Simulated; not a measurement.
Debugging a ladder of methods at one geometry of Cl2HISi, SMILES Cl[SiH](Cl)I (Python API).

`cl2hisi.xyz`
```text
5

Cl    0.73610    0.32950    1.86550
Si    0.05460   -0.14970   -0.02010
Cl    1.14980    0.96430   -1.32950
I    -2.23260    0.37700   -0.29690
H     0.34200   -1.59480   -0.26040
```

Script `run_methods.py`:
```python
'''One geometry of Cl2HISi, method by method.'''

import dft

cl2hisi = dft.Crystal.molecule_from_extxyz('cl2hisi.xyz')

base = cl2hisi.calculation().basis('def2-SVP')

methods = ['mp2', 'ccsd', 'ccsd_t']
reports = [base.correlation(m).run(threads=1, backend='cpu').report for m in methods]
print(f'Hartree-Fock reference {reports[0]["reference_energy_ev"] / 27.211386246:.6f} Ha')
best = reports[-1]['free_energy_ev'] - reports[-1]['reference_energy_ev']
for method, each in zip(methods, reports):
    gained = each['free_energy_ev'] - each['reference_energy_ev']
    print(f'{method:8s} total {each["free_energy_ev"] / 27.211386246:.6f} Ha  correlation {gained:9.4f} eV  ({100 * gained / best:.1f} % of the last)')
```

```console
$ python run_methods.py
Traceback (most recent call last):
  File "run_methods.py", line 7, in <module>
    base = cl2hisi.calculation().basis('def2-SVP')
  ...
dft.errors.InputError: .basis: cutoff (an energy: a number in eV, or e.g. 30 * az.Ry) is a number, got 'def2-SVP'
```
(Library frames cut from the traceback.)

Why does it end like this?

The fault: the basis name must go under gaussian=. Mended:

```diff
--- before
+++ after
@@ -6,3 +6,3 @@
 
-base = cl2hisi.calculation().basis('def2-SVP')
+base = cl2hisi.calculation().basis(gaussian='def2-SVP')
```

The mended script runs so:

```console
$ python run_methods.py
Hartree-Fock reference -1504.922129 Ha
mp2      total -1505.396944 Ha  correlation  -12.9204 eV  (90.5 % of the last)
ccsd     total -1505.434858 Ha  correlation  -13.9520 eV  (97.7 % of the last)
ccsd_t   total -1505.446928 Ha  correlation  -14.2805 eV  (100.0 % of the last)
```

Caveats:
- Total energies depend on the basis set; only differences at equal settings carry meaning.
- The geometry is a force-field or estimated start, not a minimum of this method, and the basis set is short of its limit. A lower total doesn't mark the better method: functionals have no common bound, and MP2 and coupled cluster aren't variational.
- def2 sets replace the cores of elements past krypton by effective core potentials.
- Inner cores stay frozen; a filled d shell under the valence of the heavier atoms is correlated with it.
- Timing: 13 s on 1 thread of Arm Neoverse V1, with other jobs on the host, peak memory 0.3 GiB.

(Lines on the test bed's own set-up are left out of the output.)
